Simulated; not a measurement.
# HgSb2: a trial structure relaxed

Where does HgSb2 go from the start given, CaC2 type (I4/mmm, No. 139)?

Method: DFT PBE, scalar-relativistic, plane waves, PAW.

### 1 The system as given

It takes space group I4/mmm (No. 139, tetragonal). Conventional cell: a = 4.699 Å, b = 4.699 Å, c = 7.707 Å, α = 90.00°, β = 90.00°, γ = 90.00°. Around Hg (site symmetry 4/mmm) lie 10 Sb at 3.14 to 3.40 Å. Sb (site symmetry 4mm) is surrounded by 1 Sb at 1.43 Å.

Coordinates:

```
Hg Sb
1.0
    -2.34964    2.34964    3.85365
     2.34964   -2.34964    3.85365
     2.34964    2.34964   -3.85365
Hg Sb
1 2
Direct
  0.00000 0.00000 0.00000
  0.59300 0.59300 0.00000
  0.40700 0.40700 0.00000
```

### 2 A first look at the start

The input, input.yaml:

```yaml
crystal:
  lattice:
    - [-2.3496412024, 2.3496412024, 3.8536531803]
    - [2.3496412024, -2.3496412024, 3.8536531803]
    - [2.3496412024, 2.3496412024, -3.8536531803]
  atoms:
    - { symbol: Hg, position: [0.0, 0.0, 0.0] }
    - { symbol: Sb, position: [0.593, 0.593, 0.0] }
    - { symbol: Sb, position: [0.407, 0.407, 0.0] }
basis:
  ecutwfc: 420
kpoints:
  mp_grid: { grid: [6, 6, 6] }
hamiltonian:
  xc: pbe
scf:
  occupations: { method: gaussian, width: 0.1 }
  lower_state_search: "off"
output:
  forces: true
  stress: true
  eigenvalues: true
```

The run is started by

```console
dft run input.yaml --threads 1 --pin off --max-ram 2560MiB --backend cpu --events-out ev --progress --plain --runs-dir out
```

Log (excerpt; [...] marks lines left out):

```text
[...]
SCF converged after 8 iterations
Free energy (F): -26730.728951 eV
[...]
E sigma→0 (E₀):  -26730.725658 eV
Entropy (-TS):   -0.006587 eV (-2.196 meV/atom)
Fermi energy:    11.893779 eV
[...]
--- Forces (eV/Å), atoms counted from 1 ---
  atom   1  Hg     0.00000000     0.00000000    -0.00000000
  atom   2  Sb     0.00000000    -0.00000000   181.35598111
  atom   3  Sb     0.00000000     0.00000000  -181.35598111
[...]
--- Stress (GPa, compression-positive) ---
        5.939476       0.000000      -0.000000
        0.000000       5.939476      -0.000000
        0.000000      -0.000000     496.854590
  P = ⅓ Tr σ = 169.5778 GPa (1695.778 kbar)
--- Band table (eV; the first three rows and the last of 30) ---
[...]
```

Wall time 5.1 s (1 thread of Arm Neoverse V2, shared host); peak memory 0.37 GiB.

Read-out: pressure 169.6 GPa, largest force 181.36 eV/Å, gap on this mesh none (metal). With stress or forces this large, a rough relaxation on a coarse mesh goes ahead of the careful one.

### 3 A loose first relaxation

Changes to input.yaml since step 2:

```diff
@@ -22 +22,6 @@
   eigenvalues: true
+relax:
+  adjacent_minimum: "off"
+  f_tol: 0.04
+  max_steps: 70
+  cell: { stress_tol: 0.4 }
```

The run is started by

```console
dft run input.yaml --threads 1 --pin off --max-ram 2560MiB --backend cpu --events-out ev --progress --plain --runs-dir out
```

Log:

```text
Warning: RAYON_NUM_THREADS=1 ignored (pool sized by the plan → 1); use --threads N
Engine: dft, aarch64-unknown-linux-gnu
Pseudopotentials: kind: paw
Pseudopotential: Hg, paw, valence charge 20, recommended cutoff 420 eV (normal), Hg.paw
Pseudopotential: Sb, paw, valence charge 15, recommended cutoff 420 eV (normal), Sb.paw
Functional definition: PBE
  parameter kappa = 0.804
  parameter beta = 0.06672455060314922
  exchange = pbe_x(kappa = kappa, mu = beta*pi^2/3)
  correlation = pbe_c(beta = beta)
Crystal: 3 atoms, lattice volume = 85.101 Å³
Basis set: ecut = 420 eV, 1645 PW (Γ), exchange–correlation on 72×72×72 points (8 copies of the dense FFT grid, shifted against one another)
Bands: 30, of which v1, the nominal top of the filled ones, is band 25 counted from 1 (24 counted from 0)
Symmetry: 16 space group operations
Space group: I4/mmm (ITA 139), of the structure as read, at distance tolerance 4.4e-5 Å
k-points: 30 of 216
Non-local potential: Hg, projectors of the file, l = 0: 3, l = 1: 2, l = 2: 2, l = 3: 1
Non-local potential: Sb, projectors of the file, l = 0: 2, l = 1: 2, l = 2: 2, l = 3: 2
PAW form: soft (Blöchl's): semilocal exchange-correlation on the pseudo side does not see the compensation charge
PAW one-centre angular grid: Hg, 590 points (default); XC on 64 Gauss nodes
PAW one-centre angular grid: Sb, 590 points (default); XC on 64 Gauss nodes
Initial density: superposition of atomic densities (neutral atoms: chi_scale 0, normalization atom), corrected by the library's trained network
Initial wavefunctions: pseudopotential atomic-orbital guess
Functional: x = pbe(κ = 0.804, μ = 0.2195149727645171), c = pbe(β = 0.06672455060314922)
SCF iter   1: F=—  HF=-26731.231508 eV  |F-HF|=—  |Δ(HF+E_count)|=         —  Δρ=3.79e-2  dr2=1.50e0  ethr=1.77e-3  ⟨swp⟩=10.3  Hψ=5584  notcnv=0
preconditioner: auto → Kerker (q_TF=auto, 2.497 Å⁻¹)  [metal: Δε(μ)=0.049 eV  Ē_g=9.314 eV  σ=0.100 eV  W_gap=0.27  n_scr=22 (ndim 8)  ℏωp=18.9 eV  f_vac=0.000  D(μ)=1.40/eV (n_scr^D=10)]
SCF iter   2: F=—  HF=-26730.908953 eV  |F-HF|=—  |Δ(HF+E_count)|=   3.23e-1  Δρ=2.13e-2  dr2=6.37e-1  ethr=1.77e-3  ⟨swp⟩=3.0  Hψ=1674  notcnv=0  defer=20
preconditioner: auto → Resta (q_TF=auto, 2.497 Å⁻¹)  ε∞=5.0  [insulator: Δε(μ)=0.128 eV  Ē_g=9.382 eV  σ=0.100 eV  W_gap=0.62  n_scr=22 (ndim 8)  ℏωp=18.9 eV  f_vac=0.000  D(μ)=1.30/eV (n_scr^D=10)  ε∞_Penn≈5.0]
SCF iter   3: F=—  HF=-26730.735558 eV  |F-HF|=—  |Δ(HF+E_count)|=   1.73e-1  Δρ=5.32e-3  dr2=5.49e-2  ethr=1.27e-3  ⟨swp⟩=3.1  Hψ=1480  notcnv=0  defer=20
SCF iter   4: F=—  HF=-26730.727915 eV  |F-HF|=—  |Δ(HF+E_count)|=   7.64e-3  Δρ=1.58e-3  dr2=3.28e-3  ethr=1.10e-4  ⟨swp⟩=2.5  Hψ=1743  notcnv=0  defer=21
SCF iter   5: F=—  HF=-26730.728795 eV  |F-HF|=—  |Δ(HF+E_count)|=   8.81e-4  Δρ=4.43e-4  dr2=2.15e-4  ethr=6.55e-6  ⟨swp⟩=2.9  Hψ=1822  notcnv=0  defer=21
SCF iter   6: F=—  HF=-26730.728936 eV  |F-HF|=—  |Δ(HF+E_count)|=   1.41e-4  Δρ=1.69e-4  dr2=2.02e-5  ethr=4.29e-7  ⟨swp⟩=2.2  Hψ=1565  notcnv=0  defer=21
SCF iter   7: F=—  HF=-26730.728950 eV  |F-HF|=—  |Δ(HF+E_count)|=   1.41e-5  Δρ=3.30e-5  dr2=7.11e-7  ethr=4.04e-8  ⟨swp⟩=2.6  Hψ=1546  notcnv=0  defer=21
SCF iter   8: F=-26730.728951 eV  HF=-26730.728951 eV  |F-HF|=5.18e-8  |Δ(HF+E_count)|=   9.57e-7  Δρ=8.55e-6  dr2=5.87e-8  ethr=2.00e-10  ⟨swp⟩=14.4  Hψ=5770  notcnv=0
SCF 1 converged in 8 iterations: F = -26730.728951 eV  dr2 = 5.87e-8
relax step   1: F+E_penalty+E_count = -26730.72895146 eV  Δ(F+E_penalty+E_count) = +0.000e0 eV  max|allowed force component| = 1.814e2 eV/Å  Δτ_max = 0.0000 Å  P = +169.578 GPa  Ω = 85.101 Å³  (8 SCF iters, dr2 threshold 1.00e-7 eV, accepted)
[... from here on, the SCF cycles and remarks between the steps are left out ...]
relax step   2: F+E_penalty+E_count = -26770.16238914 eV  Δ(F+E_penalty+E_count) = -3.943e1 eV  max|allowed force component| = 4.245e1 eV/Å  Δτ_max = 0.1940 Å  P = +54.362 GPa  Ω = 86.398 Å³  energy of the carried Pulay correction = -1.733e-3 eV  (7 SCF iters, dr2 threshold 3.00e-7 eV, accepted)
relax step   3: F+E_penalty+E_count = -26775.40217396 eV  Δ(F+E_penalty+E_count) = -5.240e0 eV  max|allowed force component| = 2.393e1 eV/Å  Δτ_max = 0.0314 Å  P = +31.488 GPa  Ω = 91.541 Å³  energy of the carried Pulay correction = -8.354e-3 eV  (7 SCF iters, dr2 threshold 3.00e-7 eV, accepted)
relax step   4: F+E_penalty+E_count = -26779.04702419 eV  Δ(F+E_penalty+E_count) = -3.645e0 eV  max|allowed force component| = 9.994e0 eV/Å  Δτ_max = 0.0576 Å  P = +12.837 GPa  Ω = 97.556 Å³  energy of the carried Pulay correction = -1.563e-2 eV  (7 SCF iters, dr2 threshold 3.00e-7 eV, accepted)
relax step   5: F+E_penalty+E_count = -26780.29485199 eV  Δ(F+E_penalty+E_count) = -1.248e0 eV  max|allowed force component| = 4.532e0 eV/Å  Δτ_max = 0.0449 Å  P = +4.271 GPa  Ω = 101.033 Å³  energy of the carried Pulay correction = -1.962e-2 eV  (6 SCF iters, dr2 threshold 3.00e-7 eV, accepted)
relax step   6: F+E_penalty+E_count = -26781.10439037 eV  Δ(F+E_penalty+E_count) = -8.095e-1 eV  max|allowed force component| = 7.651e-1 eV/Å  Δτ_max = 0.1335 Å  P = -2.938 GPa  Ω = 99.825 Å³  energy of the carried Pulay correction = -1.825e-2 eV  (7 SCF iters, dr2 threshold 3.00e-7 eV, accepted)
relax step   7: F+E_penalty+E_count = -26781.31224183 eV  Δ(F+E_penalty+E_count) = -2.079e-1 eV  max|allowed force component| = 6.654e-1 eV/Å  Δτ_max = 0.0448 Å  P = -3.003 GPa  Ω = 94.697 Å³  energy of the carried Pulay correction = -1.223e-2 eV  (6 SCF iters, dr2 threshold 3.00e-7 eV, accepted)
relax step   8: F+E_penalty+E_count = -26781.63171137 eV  Δ(F+E_penalty+E_count) = -3.195e-1 eV  max|allowed force component| = 3.961e-1 eV/Å  Δτ_max = 0.1109 Å  P = +0.331 GPa  Ω = 84.711 Å³  energy of the carried Pulay correction = +5.265e-4 eV  (7 SCF iters, dr2 threshold 3.00e-7 eV, accepted)
relax step   9: F+E_penalty+E_count = -26781.73245145 eV  Δ(F+E_penalty+E_count) = -1.007e-1 eV  max|allowed force component| = 3.567e-2 eV/Å  Δτ_max = 0.0456 Å  P = +3.209 GPa  Ω = 78.518 Å³  energy of the carried Pulay correction = +9.219e-3 eV  (6 SCF iters, dr2 threshold 3.00e-7 eV, accepted)
relax step  10: F+E_penalty+E_count = -26781.73434380 eV  Δ(F+E_penalty+E_count) = -1.892e-3 eV  max|allowed force component| = 1.568e-1 eV/Å  Δτ_max = 0.0269 Å  P = +1.115 GPa  Ω = 78.837 Å³  energy of the carried Pulay correction = +8.755e-3 eV  (6 SCF iters, dr2 threshold 3.00e-7 eV, accepted)
relax step  11: F+E_penalty+E_count = -26781.74932752 eV  Δ(F+E_penalty+E_count) = -1.498e-2 eV  max|allowed force component| = 2.541e-1 eV/Å  Δτ_max = 0.0024 Å  P = -0.706 GPa  Ω = 82.618 Å³  energy of the carried Pulay correction = +3.393e-3 eV  (5 SCF iters, dr2 threshold 3.00e-7 eV, accepted)
relax step  12: F+E_penalty+E_count = -26781.77172194 eV  Δ(F+E_penalty+E_count) = -2.239e-2 eV  max|allowed force component| = 1.399e-1 eV/Å  Δτ_max = 0.0513 Å  P = +0.122 GPa  Ω = 82.161 Å³  energy of the carried Pulay correction = +4.028e-3 eV  (5 SCF iters, dr2 threshold 3.00e-7 eV, accepted)
relax step  13: F+E_penalty+E_count = -26781.81100727 eV  Δ(F+E_penalty+E_count) = -3.929e-2 eV  max|allowed force component| = 6.077e-2 eV/Å  Δτ_max = 0.0809 Å  P = +1.209 GPa  Ω = 83.186 Å³  energy of the carried Pulay correction = +2.607e-3 eV  (6 SCF iters, dr2 threshold 3.00e-7 eV, accepted)
relax step  14: F+E_penalty+E_count = -26781.79975687 eV  Δ(F+E_penalty+E_count) = +1.125e-2 eV  max|allowed force component| = 2.504e-1 eV/Å  Δτ_max = 0.1955 Å  P = +2.440 GPa  Ω = 88.670 Å³  energy of the carried Pulay correction = -4.705e-3 eV  (7 SCF iters, dr2 threshold 3.00e-7 eV, rejected (line search))
relax step  15: F+E_penalty+E_count = -26781.83347545 eV  Δ(F+E_penalty+E_count) = -2.247e-2 eV  max|allowed force component| = 9.276e-2 eV/Å  Δτ_max = 0.0972 Å  P = +0.858 GPa  Ω = 87.373 Å³  energy of the carried Pulay correction = -3.018e-3 eV  (9 SCF iters, accepted)
relax step  16: F+E_penalty+E_count = -26781.84831281 eV  Δ(F+E_penalty+E_count) = -1.484e-2 eV  max|allowed force component| = 1.705e-2 eV/Å  Δτ_max = 0.0277 Å  P = +0.676 GPa  Ω = 89.482 Å³  energy of the carried Pulay correction = -5.749e-3 eV  (6 SCF iters, dr2 threshold 3.00e-7 eV, accepted)
relax step  17: F+E_penalty+E_count = -26781.84646598 eV  Δ(F+E_penalty+E_count) = +1.847e-3 eV  max|allowed force component| = 3.704e-1 eV/Å  Δτ_max = 0.0803 Å  P = +1.758 GPa  Ω = 93.318 Å³  energy of the carried Pulay correction = -1.055e-2 eV  (7 SCF iters, dr2 threshold 3.00e-7 eV, accepted)
relax step  18: F+E_penalty+E_count = -26781.86324553 eV  Δ(F+E_penalty+E_count) = -1.678e-2 eV  max|allowed force component| = 9.714e-2 eV/Å  Δτ_max = 0.0431 Å  P = -0.017 GPa  Ω = 92.878 Å³  energy of the carried Pulay correction = -1.001e-2 eV  (6 SCF iters, dr2 threshold 3.00e-7 eV, accepted)
relax step  19: F+E_penalty+E_count = -26781.86744216 eV  Δ(F+E_penalty+E_count) = -4.197e-3 eV  max|allowed force component| = 3.578e-3 eV/Å  Δτ_max = 0.0211 Å  P = -0.134 GPa  Ω = 94.406 Å³  energy of the carried Pulay correction = -1.188e-2 eV  (5 SCF iters, dr2 threshold 3.00e-7 eV, accepted)
relax step  20: F+E_penalty+E_count = -26781.86816474 eV  Δ(F+E_penalty+E_count) = -7.226e-4 eV  max|allowed force component| = 2.036e-2 eV/Å  Δτ_max = 0.0028 Å  P = +0.108 GPa  Ω = 94.120 Å³  energy of the carried Pulay correction = -1.153e-2 eV  (4 SCF iters, dr2 threshold 3.00e-7 eV, accepted)
relax step  21: F+E_penalty+E_count = -26781.95709569 eV  Δ(F+E_penalty+E_count) = -8.893e-2 eV  max|allowed force component| = 4.542e-2 eV/Å  Δτ_max = 0.0000 Å  P = +1.390 GPa  Ω = 94.120 Å³  stress off target by 3.83e0 GPa  SCF on the basis re-selected at this cell (its energy is not comparable with the rows above)  (6 SCF iters)
relax step  22: F+E_penalty+E_count = -26782.02038540 eV  Δ(F+E_penalty+E_count) = -6.329e-2 eV  max|allowed force component| = 8.088e-2 eV/Å  Δτ_max = 0.0567 Å  P = +0.953 GPa  Ω = 97.187 Å³  energy of the carried Pulay correction = -7.808e-4 eV  (6 SCF iters, dr2 threshold 3.00e-7 eV, accepted)
relax step  23: F+E_penalty+E_count = -26782.08769091 eV  Δ(F+E_penalty+E_count) = -6.731e-2 eV  max|allowed force component| = 6.359e-2 eV/Å  Δτ_max = 0.0871 Å  P = +0.918 GPa  Ω = 101.228 Å³  energy of the carried Pulay correction = -1.896e-3 eV  (7 SCF iters, dr2 threshold 3.00e-7 eV, accepted)
relax step  24: F+E_penalty+E_count = -26782.12974018 eV  Δ(F+E_penalty+E_count) = -4.205e-2 eV  max|allowed force component| = 4.831e-2 eV/Å  Δτ_max = 0.0510 Å  P = +0.345 GPa  Ω = 104.525 Å³  energy of the carried Pulay correction = -2.893e-3 eV  (6 SCF iters, dr2 threshold 3.00e-7 eV, accepted)
relax step  25: F+E_penalty+E_count = -26782.15033419 eV  Δ(F+E_penalty+E_count) = -2.059e-2 eV  max|allowed force component| = 5.900e-2 eV/Å  Δτ_max = 0.0727 Å  P = +0.160 GPa  Ω = 108.047 Å³  energy of the carried Pulay correction = -4.018e-3 eV  (6 SCF iters, dr2 threshold 3.00e-7 eV, accepted)
relax step  26: F+E_penalty+E_count = -26782.15205972 eV  Δ(F+E_penalty+E_count) = -1.726e-3 eV  max|allowed force component| = 3.525e-2 eV/Å  Δτ_max = 0.0229 Å  P = +0.071 GPa  Ω = 108.605 Å³  energy of the carried Pulay correction = -4.245e-3 eV  (5 SCF iters, dr2 threshold 3.00e-7 eV, accepted)
relax step  27: F+E_penalty+E_count = -26782.16948334 eV  Δ(F+E_penalty+E_count) = -1.742e-2 eV  max|allowed force component| = 2.688e-2 eV/Å  Δτ_max = 0.0000 Å  P = +0.363 GPa  Ω = 108.605 Å³  stress off target by 7.12e-1 GPa  SCF on the basis re-selected at this cell (its energy is not comparable with the rows above)  (6 SCF iters)
relax step  28: F+E_penalty+E_count = -26782.17155618 eV  Δ(F+E_penalty+E_count) = -2.073e-3 eV  max|allowed force component| = 2.703e-2 eV/Å  Δτ_max = 0.0146 Å  P = -0.042 GPa  Ω = 110.473 Å³  energy of the carried Pulay correction = -3.765e-4 eV  (5 SCF iters, dr2 threshold 3.00e-7 eV, accepted)
relax step  29: F+E_penalty+E_count = -26782.17191236 eV  Δ(F+E_penalty+E_count) = -3.562e-4 eV  max|allowed force component| = 2.687e-2 eV/Å  Δτ_max = 0.0000 Å  P = -0.046 GPa  Ω = 110.473 Å³  stress off target by 2.04e-1 GPa  SCF on the basis re-selected at this cell (its energy is not comparable with the rows above)  (5 SCF iters)
basis re-selected at this cell: Δ(F+E_penalty+E_count) = -3.562e-4 eV, ΔP = -0.004 GPa vs the last step (what re-selecting the basis moved, of the pressure what is left beyond the Pulay correction that the steps carried, after the strain that the cell walked since its last selection, with what the two solves' SCF thresholds leave and, on support functions, any second-order correction that the steps lacked; it is no measure of the basis error at this ecutwfc). This SCF's stress stands 2.04e-1 GPa from its target on what of the cell is left free (relax.cell.stress_tol is 4.00e-1 GPa) and its largest allowed force component is 2.69e-2 eV/Å (relax.f_tol is 4.00e-2 eV/Å): within both
SCF converged after 5 iterations
Free energy (F): -26782.171912 eV
Harris-Foulkes:  -26782.171912 eV  (|F-HF|=5.78e-10)
Internal energy: -26782.170136 eV  (E = F + TS)
E sigma→0 (E₀):  -26782.171024 eV
Entropy (-TS):   -0.001776 eV (-0.592 meV/atom)
Fermi energy:    7.702057 eV
--- Per-component energies (eV) ---
  E_band       = -934.422337
  E_kinetic    = 1016.810153
  E_local      = -7161.965598  (includes V_loc(G=0)·N_el)
  E_nonlocal   = 795.959340
  E_hartree    = 3149.659915
  E_xc         = -496.426803
  E_vxc        = -453.411015  (∫ρ·V_xc dr)
  E_paw        = -19095.244199  (= ΣΔE_a)
  E_vpaw       = -1431.136756  (= ΣTr[D̂ρ^β])
  E_aug_tail   = 0.000928  (compensation charges beyond the density's cutoff)
  E_ewald      = -4990.963871
  E_smearing   = -0.001776  (= −TS)
  E_closure    = 0.000000  (closes the sum)
  Σ components = -26782.171912   (vs F -26782.171912, Δ=0.00e0)
--- Forces (eV/Å), atoms counted from 1 ---
  atom   1  Hg     0.00000000     0.00000000     0.00000000
  atom   2  Sb     0.00000000    -0.00000000    -0.02686931
  atom   3  Sb     0.00000000     0.00000000     0.02686931
  max |Σ_I F_I| component: 7.89e-31 eV/Å
--- Stress (GPa, compression-positive) ---
       -0.170556       0.000000       0.000000
        0.000000      -0.170556       0.000000
        0.000000       0.000000       0.203687
  P = ⅓ Tr σ = -0.0458 GPa (-0.458 kbar)
--- Band table (eV; the first three rows and the last of 30) ---
  k-point 0: bands = ["-107.5461", "-56.0423", "-55.9573", "-55.9573", "-21.3292", "-21.2635", "-21.2468", "-21.2172", "-21.2172", "-21.1782", "-21.1782", "-21.1755", "-21.1648", "-21.1087", "-3.7116", "0.3970", "0.5233", "0.5233", "0.6467", "0.7727", "1.3809", "3.7286", "4.5847", "5.4215", "5.4215", "9.7716", "10.8996", "10.8996", "11.1058", "12.3219"]
[... 3 lines left out ...]
--- Relaxed structure (26 steps of the walk, 25 accepted, 3 SCFs on fresh bases) ---
  F+E_penalty+E_count = -26782.17191236 eV   max|allowed force component| = 2.687e-2 eV/Å   (the final SCF, on the basis selected at the relaxed cell)
  cell:  # Å, volume = 110.4734 Å³
    - [-2.214216277634548, 2.214216277634548, 5.6332297310971615]
    - [2.214216277634548, -2.214216277634548, 5.6332297310971615]
    - [2.214216277634548, 2.214216277634548, -5.6332297310971615]
  atoms:
    - { symbol: Hg, position: [3.188565251361264e-19, 3.188565251361261e-19, -2.5797869712325584e-34] }
    - { symbol: Sb, position: [0.7553014306909741, 0.7553014306909741, -2.517720387561957e-34] }
    - { symbol: Sb, position: [0.24469856930902595, 0.24469856930902595, 8.833708486097654e-35] }
```

Wall time 2.3 min (1 thread of Arm Neoverse V2, shared host); peak memory 0.44 GiB.

The steps of the relaxation:

| step | energy from step 1 (eV/cell) | largest force component (eV/Å) | pressure (GPa) | volume (Å³) |
| --- | --- | --- | --- | --- |
| 1 | 0.0000 | 181.3560 | 169.58 | 85.10 |
| 2 | -39.4334 | 42.4547 | 54.36 | 86.40 |
| 3 | -44.6732 | 23.9268 | 31.49 | 91.54 |
| 4 | -48.3181 | 9.9936 | 12.84 | 97.56 |
| 5 | -49.5659 | 4.5324 | 4.27 | 101.03 |
| 6 | -50.3754 | 0.7651 | -2.94 | 99.83 |
| 7 | -50.5833 | 0.6654 | -3.00 | 94.70 |
| 8 | -50.9028 | 0.3961 | 0.33 | 84.71 |
| 9 | -51.0035 | 0.0357 | 3.21 | 78.52 |
| 10 | -51.0054 | 0.1568 | 1.11 | 78.84 |
| 11 | -51.0204 | 0.2541 | -0.71 | 82.62 |
| 12 | -51.0428 | 0.1399 | 0.12 | 82.16 |
| 13 | -51.0821 | 0.0608 | 1.21 | 83.19 |
| 14 | -51.0708 | 0.2504 | 2.44 | 88.67 |
| 15 | -51.1045 | 0.0928 | 0.86 | 87.37 |
| 16 | -51.1194 | 0.0170 | 0.68 | 89.48 |
| 17 | -51.1175 | 0.3704 | 1.76 | 93.32 |
| 18 | -51.1343 | 0.0971 | -0.02 | 92.88 |
| 19 | -51.1385 | 0.0036 | -0.13 | 94.41 |
| 20 | -51.1392 | 0.0204 | 0.11 | 94.12 |
| 21 | -51.2281 | 0.0454 | 1.39 | 94.12 |
| 22 | -51.2914 | 0.0809 | 0.95 | 97.19 |
| 23 | -51.3587 | 0.0636 | 0.92 | 101.23 |
| 24 | -51.4008 | 0.0483 | 0.34 | 104.52 |
| 25 | -51.4214 | 0.0590 | 0.16 | 108.05 |
| 26 | -51.4231 | 0.0353 | 0.07 | 108.60 |
| 27 | -51.4405 | 0.0269 | 0.36 | 108.60 |
| 28 | -51.4426 | 0.0270 | -0.04 | 110.47 |
| 29 | -51.4430 | 0.0269 | -0.05 | 110.47 |

Step 1 is the start. Steps 21, 27, 29 each repeat the geometry before them on a plane-wave basis chosen anew, so the energy can jump there without any move. Step 14 was tried and not accepted. The walk judges its steps with a correction for the finite basis (Pulay term) that this column leaves out, so accepted steps can climb here and lower ones be refused.

Lengths and angles in the start's conventional setting:

|  | before | after | change |
| --- | --- | --- | --- |
| a (Å) | 4.699 | 4.428 | -5.8 % |
| b (Å) | 4.699 | 4.428 | -5.8 % |
| c (Å) | 7.707 | 11.266 | +46.2 % |
| volume (Å³/atom) | 28.37 | 36.82 | +29.8 % |
| shortest distance (Å) | 1.434 | 2.757 | +92.3 % |
| space group (0.01 Å) | I4/mmm | I4/mmm | same |

The run keeps the 16 symmetry operations of the start, so it could not have lowered the symmetry.

[end of part 1 of 2]
